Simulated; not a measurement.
This script for the program through its Python package starts 2 runs on C₂H₅BrGaN, SMILES CC#[N+][GaH2-][Br]. What input does the engine get in each?

Script `c2h5brgan_ip.py`:
```python
# -*- coding: utf-8 -*-
import dft as az


def total_energy(molecule, charge=0, unpaired=0):
    calc = molecule.calculation().basis(gaussian="6-31G*").functional("PBE0")
    if charge:
        calc = calc.charge(charge)
    if unpaired:
        calc = calc.spin("collinear", total=unpaired)
    report = calc.run().report
    if report["published_state_doubts"]:
        print("  doubts:", report["published_state_doubts"])
    return report["free_energy_ev"]

geometry_ang = [
    ("C", (-2.2691, -0.0503, -0.2085)),
    ("C", (-0.8092, -0.0221, -0.1211)),
    ("N", (0.3455, 0.0002, -0.0518)),
    ("Ga", (2.2097, 0.0365, 0.0621)),
    ("Br", (2.8537, 0.2468, 2.3302)),
    ("H", (-2.6998, 0.5825, 0.5945)),
    ("H", (-2.5879, 0.3389, -1.1973)),
    ("H", (-2.6265, -1.0937, -0.089)),
    ("H", (2.8102, -1.3296, -0.5432)),
    ("H", (2.7734, 1.2908, -0.7757)),
]
system = az.Crystal.molecule()
for symbol, xyz in geometry_ang:
    system = system.atom(symbol, xyz)

parent = total_energy(system, 0, 0)
cation = total_energy(system, 1, 1)
print(f"E(N)   = {parent:.5f} eV")
print(f"E(N-1) = {cation:.5f} eV  (1 unpaired)")
print(f"vertical ionisation energy {cation - parent:.3f} eV")
```

Run 1:
```yaml
crystal:
  periodic: [false, false, false]
  atoms:
    - { symbol: C, position_ang: [-2.2691, -0.0503, -0.2085] }
    - { symbol: C, position_ang: [-0.8092, -0.0221, -0.1211] }
    - { symbol: "N", position_ang: [0.3455, 0.0002, -0.0518] }
    - { symbol: Ga, position_ang: [2.2097, 0.0365, 0.0621] }
    - { symbol: Br, position_ang: [2.8537, 0.2468, 2.3302] }
    - { symbol: H, position_ang: [-2.6998, 0.5825, 0.5945] }
    - { symbol: H, position_ang: [-2.5879, 0.3389, -1.1973] }
    - { symbol: H, position_ang: [-2.6265, -1.0937, -0.089] }
    - { symbol: H, position_ang: [2.8102, -1.3296, -0.5432] }
    - { symbol: H, position_ang: [2.7734, 1.2908, -0.7757] }
basis:
  gaussian:
    orbitals: "6-31G*"
hamiltonian:
  xc: pbe0
```

Run 2, against run 1:
```diff
+magnetization:
+  spin_polarized: true
+  initial_magnetization: 1.0
+total_charge: 1.0
```

Running `python c2h5brgan_ip.py` prints:
```text
E(N)   = -126035.46502 eV
E(N-1) = -126026.84876 eV  (1 unpaired)
vertical ionisation energy 8.616 eV
```

At this unrelaxed geometry removing an electron costs 8.62 eV.

What to keep in mind:
- The settings weren't tested for convergence.
- The geometry is a force-field or estimated start, not a minimum of this method, and the basis set is short of its limit. All parts are taken at fixed geometry, without zero-point energy. At an unrelaxed start these energies can be a whole eV from those at the minimum, and a small affinity can change sign.
- Finished in 23 s on 1 thread of Arm Neoverse V2, with other jobs on the host, peak memory 0.54 GiB.
